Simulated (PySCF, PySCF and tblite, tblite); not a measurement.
# C₇H₁₄O: a path driven as rotation about a bond, and NMR exchange, part 2 of 2

PySCF and tblite. Atoms count from 0.

## 7. Shieldings, saddle of leg 1: CAM-B3LYP/pcSseg-1

What the job is given:

```
{"job": {"kind": "nmr", "xc": "CAM-B3LYP", "basis": "pcSseg-1", "pop": false}, "charge": 0, "multiplicity": 1}
C      3.074150    -0.491496    -0.104703
O      2.112283     0.143371    -0.904915
C      0.866074     0.499572    -0.321124
C      0.578412     0.066280     1.118602
C     -0.935161     0.223384     1.205730
C     -1.450232    -0.348331    -0.123993
C     -2.760962     0.290713    -0.564078
C     -0.301105    -0.112062    -1.123946
H      3.312398     0.086130     0.794917
H      2.773178    -1.503998     0.189071
H      3.965723    -0.560730    -0.727151
H      0.805310     1.597978    -0.369849
H      1.106993     0.668623     1.856483
H      0.845464    -0.981409     1.259152
H     -1.191965     1.281974     1.276305
H     -1.357214    -0.289308     2.069182
H     -1.613372    -1.423899    -0.006420
H     -3.530447     0.135301     0.189475
H     -2.632645     1.361236    -0.709521
H     -3.103612    -0.145934    -1.499420
H      0.038278    -1.046948    -1.569564
H     -0.601549     0.549552    -1.934233
```

The program printed:

```text
coarse grid: 17368 points
cycle   1  E = -349.9909669397  dE =  1.174e+00  |g| = 6.242e-01  |ddm| = 3.975e+00
cycle   2  E = -349.9785651477  dE =  1.240e-02  |g| = 7.240e-01  |ddm| = 1.035e+00
cycle   3  E = -350.0681517461  dE = -8.959e-02  |g| = 7.013e-02  |ddm| = 5.805e-01
cycle   4  E = -350.0688871581  dE = -7.354e-04  |g| = 3.268e-02  |ddm| = 6.492e-02
cycle   5  E = -350.0691331481  dE = -2.460e-04  |g| = 5.041e-03  |ddm| = 3.025e-02
cycle   6  E = -350.0691387145  dE = -5.566e-06  |g| = 1.286e-03  |ddm| = 5.548e-03
final grid: 164872 points
cycle   7  E = -350.1497678299  dE = -4.739e-05  |g| = 5.561e-03  |ddm| = 2.157e-02
cycle   8  E = -350.1497675907  dE =  2.392e-07  |g| = 5.922e-03  |ddm| = 8.944e-03
cycle   9  E = -350.1497751274  dE = -7.537e-06  |g| = 6.454e-04  |ddm| = 4.457e-03
cycle  10  E = -350.1497751938  dE = -6.646e-08  |g| = 2.509e-04  |ddm| = 6.671e-04
cycle  11  E = -350.1497752053  dE = -1.150e-08  |g| = 4.195e-05  |ddm| = 2.310e-04
cycle  12  E = -350.1497752057  dE = -3.834e-10  |g| = 1.220e-05  |ddm| = 4.635e-05
converged SCF energy = -350.1497752057

GIAO shielding tensors (ppm)
atom      isotropic    diamagn.    paramagn.     s11        s22        s33       span
  0 C      130.073     241.233    -111.160    103.854    107.743    178.621     74.767
  1 O      322.867     396.482     -73.616    278.100    310.121    380.379    102.279
  2 C      100.677     246.326    -145.649     57.863     92.842    151.326     93.463
  3 C      153.245     251.019     -97.774    132.256    161.505    165.974     33.717
  4 C      147.921     248.621    -100.700    121.230    149.780    172.753     51.523
  5 C      151.325     247.808     -96.483    131.353    158.678    163.943     32.590
  6 C      159.884     243.944     -84.060    145.991    150.770    182.892     36.902
  7 C      138.715     248.577    -109.862    104.608    139.262    172.275     67.667
  8 H       28.471      28.653      -0.182     24.626     26.160     34.628     10.002
  9 H       28.201      29.822      -1.620     24.130     26.249     34.225     10.095
 10 H       28.135      27.175       0.960     23.857     25.749     34.799     10.941
 11 H       27.326      32.598      -5.272     23.310     28.627     30.041      6.731
 12 H       29.924      32.094      -2.170     24.921     28.467     36.384     11.463
 13 H       29.981      33.748      -3.767     25.532     29.562     34.851      9.319
 14 H       30.819      32.622      -1.803     26.452     30.120     35.885      9.433
 15 H       29.895      31.286      -1.391     25.596     27.988     36.102     10.506
 16 H       29.812      32.693      -2.881     26.326     27.899     35.210      8.884
 17 H       30.685      28.192       2.493     26.046     28.272     37.737     11.691
 18 H       31.163      30.065       1.098     27.422     29.803     36.263      8.841
 19 H       30.475      28.488       1.987     25.926     27.963     37.535     11.609
 20 H       29.915      32.528      -2.613     26.075     29.148     34.522      8.447
 21 H       30.104      32.560      -2.455     25.747     30.199     34.367      8.620
```

Wall time 76 s (1 thread of Arm Neoverse N1, shared host); peak memory 1.2 GiB.

This run: HOMO -8.34 eV, LUMO 2.14 eV; dipole 1.53 D.

## 8. Shieldings, end: CAM-B3LYP/pcSseg-1

What the job is given:

```
{"job": {"kind": "nmr", "xc": "CAM-B3LYP", "basis": "pcSseg-1", "pop": false}, "charge": 0, "multiplicity": 1}
C      2.291995    -1.159398    -0.166215
O      2.305184     0.244490    -0.239329
C      1.093629     0.928722     0.024168
C      0.612176     0.815192     1.490962
C     -0.869457     0.441192     1.424485
C     -1.017497    -0.314906     0.101742
C     -2.455225    -0.403578    -0.388377
C     -0.106699     0.482096    -0.834982
H      1.957623    -1.526857     0.809772
H      1.665575    -1.608060    -0.944864
H      3.323946    -1.469840    -0.323136
H      1.363143     1.962864    -0.211523
H      0.775119     1.745099     2.032890
H      1.183387     0.038376     1.999149
H     -1.481569     1.344386     1.390767
H     -1.185254    -0.152512     2.281638
H     -0.621611    -1.328307     0.223409
H     -3.069226    -0.944028     0.328812
H     -2.875382     0.591600    -0.519464
H     -2.502013    -0.924462    -1.342268
H      0.214997    -0.084021    -1.707467
H     -0.640535     1.365336    -1.188363
```

The program printed:

```text
coarse grid: 17368 points
cycle   1  E = -349.9960197923  dE =  1.179e+00  |g| = 6.222e-01  |ddm| = 3.961e+00
cycle   2  E = -349.9829998900  dE =  1.302e-02  |g| = 7.256e-01  |ddm| = 1.027e+00
cycle   3  E = -350.0731210875  dE = -9.012e-02  |g| = 7.272e-02  |ddm| = 5.773e-01
cycle   4  E = -350.0739254652  dE = -8.044e-04  |g| = 3.264e-02  |ddm| = 6.736e-02
cycle   5  E = -350.0741706905  dE = -2.452e-04  |g| = 5.502e-03  |ddm| = 3.114e-02
cycle   6  E = -350.0741773012  dE = -6.611e-06  |g| = 1.257e-03  |ddm| = 6.417e-03
final grid: 164872 points
cycle   7  E = -350.1547239823  dE = -5.197e-05  |g| = 5.614e-03  |ddm| = 2.313e-02
cycle   8  E = -350.1547237515  dE =  2.307e-07  |g| = 5.973e-03  |ddm| = 9.189e-03
cycle   9  E = -350.1547313899  dE = -7.638e-06  |g| = 6.600e-04  |ddm| = 4.562e-03
cycle  10  E = -350.1547314578  dE = -6.785e-08  |g| = 2.732e-04  |ddm| = 6.866e-04
cycle  11  E = -350.1547314714  dE = -1.367e-08  |g| = 4.482e-05  |ddm| = 2.538e-04
cycle  12  E = -350.1547314719  dE = -4.350e-10  |g| = 1.298e-05  |ddm| = 5.033e-05
converged SCF energy = -350.1547314719

GIAO shielding tensors (ppm)
atom      isotropic    diamagn.    paramagn.     s11        s22        s33       span
  0 C      135.198     244.850    -109.652    110.396    115.778    179.419     69.023
  1 O      301.950     394.249     -92.300    229.696    306.909    369.243    139.546
  2 C      101.361     245.574    -144.213     67.831    100.284    135.968     68.137
  3 C      154.523     249.212     -94.688    118.694    168.814    176.061     57.367
  4 C      146.078     248.814    -102.736    116.905    148.972    172.356     55.451
  5 C      145.823     246.781    -100.959    126.317    150.987    160.164     33.847
  6 C      162.708     243.577     -80.869    143.843    158.066    186.216     42.373
  7 C      142.480     249.265    -106.785    113.822    144.257    169.362     55.540
  8 H       28.594      31.207      -2.613     24.916     27.488     33.378      8.461
  9 H       28.591      31.293      -2.702     24.485     27.592     33.694      9.210
 10 H       28.261      28.273      -0.012     23.618     26.123     35.040     11.422
 11 H       27.091      31.273      -4.183     23.298     26.770     31.204      7.907
 12 H       29.865      30.285      -0.420     25.098     27.736     36.761     11.663
 13 H       29.771      31.784      -2.013     25.624     28.949     34.741      9.117
 14 H       30.921      32.200      -1.279     26.125     30.167     36.470     10.344
 15 H       29.902      31.045      -1.144     25.558     28.035     36.111     10.553
 16 H       30.066      33.719      -3.653     26.469     29.860     33.868      7.399
 17 H       30.494      28.597       1.897     25.800     28.028     37.653     11.853
 18 H       31.305      29.939       1.366     27.564     29.383     36.968      9.404
 19 H       30.441      29.168       1.273     25.636     28.165     37.523     11.886
 20 H       29.688      32.787      -3.100     25.887     28.861     34.316      8.428
 21 H       30.692      33.186      -2.494     25.889     30.213     35.975     10.086
```

Wall time 77 s (1 thread of Arm Neoverse N1, shared host); peak memory 1.1 GiB.

Key values: HOMO -8.48 eV, LUMO 2.13 eV; dipole 1.42 D.

## 9. Barriers, rates and exchange

What the job is given:

```
{"job": {"smiles": "COC1CCC(C)C1", "charge": 0, "mult": 1, "motion": "rotation", "what": "single bond", "atoms": [2, 1], "drives": [{"terms": [["t", [3, 2, 1, 0], 0.3333333333333333], ["t", [7, 2, 1, 0], 0.3333333333333333], ["t", [11, 2, 1, 0], 0.3333333333333333]], "by": 120, "n": 8}], "study": "path", "level": {"kind": "nmr", "xc": "CAM-B3LYP", "basis": "pcSseg-1"}, "fields": [90, 360, 600], "first": 0, "seed": 786, "kind": "path"}, "charge": 0, "multiplicity": 1}
C      3.147334    -0.552209     0.038587
O      1.863497    -0.653765    -0.516397
C      0.948096     0.312857    -0.038681
C      0.485412     0.044086     1.410893
C     -1.027503     0.238407     1.386088
C     -1.431201    -0.296986     0.011449
C     -2.827814     0.121763    -0.422093
C     -0.325313     0.245579    -0.900326
H      3.577522     0.442267    -0.139736
H      3.144587    -0.742433     1.118207
H      3.758986    -1.304227    -0.456678
H      1.418507     1.306729    -0.113536
H      0.979338     0.692200     2.134075
H      0.718691    -0.993811     1.655298
H     -1.271792     1.300543     1.451680
H     -1.525361    -0.281080     2.203904
H     -1.372641    -1.389355     0.030030
H     -3.573271    -0.268179     0.267525
H     -2.912492     1.206562    -0.441469
H     -3.047717    -0.258178    -1.417077
H     -0.146004    -0.393275    -1.762612
H     -0.591271     1.241890    -1.254141
```

The program printed:

```text
stationary points (kcal/mol above the start)
  n  kind          group   xTB      DFT    lowest mode
  0  minimum      C1       0.00     0.00      36.7
  1  saddle       C1       4.20     5.85    -127.0
  2  minimum      C1       1.23     2.37      68.1

GFN2-xTB energies: T/K, barrier G, reaction G (kcal/mol), k forward, k back (1/s)
 150.00     4.30     1.53   1.72e+06   2.93e+08
 200.00     4.40     1.56   6.56e+07   3.36e+09
 250.00     4.51     1.60   5.91e+08   1.47e+10
 298.15     4.64     1.63   2.46e+09   3.86e+10
 350.00     4.79     1.66   7.44e+09   8.15e+10
 400.00     4.95     1.70   1.65e+10    1.4e+11
 500.00     5.28     1.76    5.1e+10      3e+11

CAM-B3LYP/pcSseg-1 + D3(BJ) energies: T/K, barrier G, reaction G (kcal/mol), k forward, k back (1/s)
 150.00     5.95     2.67   6.77e+03   5.31e+07
 200.00     6.05     2.70   1.03e+06   9.32e+08
 250.00     6.16     2.74   2.13e+07   5.28e+09
 298.15     6.29     2.77   1.52e+08   1.63e+10
 350.00     6.44     2.81   6.93e+08   3.92e+10
 400.00     6.60     2.84   2.07e+09   7.36e+10
 500.00     6.93     2.90    9.7e+09   1.79e+11
```

Hardware: 1 thread of Arm Neoverse N1, shared host.

Barriers by level (kcal/mol; entropies in cal/(mol K)). Zero-point and thermal terms come from xTB in every row. ΔG‡ leaves symmetry out; the rate counts one path; effective ΔG‡, where given, is the barrier that would give that rate by Eyring's equation alone:

```csv
level,ΔE‡,with zero-point,ΔH‡,ΔS‡,ΔG‡ (298 K),ΔE of reaction,k at 298 K (1/s),effective ΔG‡
GFN2-xTB,4.20,4.17,3.68,-3.2,4.64,1.23,2.5e+09,4.64
CAM-B3LYP/pcSseg-1 + D3(BJ),5.85,5.82,5.33,-3.2,6.29,2.37,1.5e+08,6.29
```

Sites that the driver pairs across this motion, and where their lines would merge (no couplings; faster rotations or exchange between molecules can average them sooner):

```csv
nucleus,sites: shielding (ppm),proton frequency (MHz),spread (Hz),coalescence (K),lines at 298 K
17O,O1: 280.1; O1 (end): 301.9,600,1775,not given,–
13C,C0: 125.9; C0 (end): 135.2,600,1403,not given,–
13C,C3: 147.0; C3 (end): 154.5,600,1133,not given,–
13C,C7: 137.3; C7 (end): 142.5,600,785,not given,–
1H,H11: 28.03; H11 (end): 27.09,600,562,not given,–
13C,C2: 97.7; C2 (end): 101.4,600,553,not given,–
1H,H13: 30.24; H13 (end): 29.77,600,279,not given,–
13C,C5: 147.3; C5 (end): 145.8,600,223,not given,–
```

A dash: the driver gave no coalescence for this row (it judged the minor form too scarce).

Rows that set an atom against itself at the end compare its shielding in the two forms.

Lines of quadrupolar nuclei are broad, so their coalescence could hardly be seen.

## 10. What came out

The summary covers parts 1 to 2.

```
                             quantity                             value
barrier (CAM-B3LYP/pcSseg-1 + D3(BJ))  ΔE‡ 5.8, ΔG‡(298 K) 6.3 kcal/mol
                   barrier (GFN2-xTB)                  ΔE‡ 4.2 kcal/mol
                        rate at 298 K                       1.5e+08 s⁻¹
                      end of the path       2.4 kcal/mol from the start
```

In words: DFT puts the top 5.8 kcal/mol above the start (xTB: 4.2); the rate from the DFT barrier is 1.5e+08 s⁻¹ at 298 K. An error of 1.4 kcal/mol changes that rate tenfold.
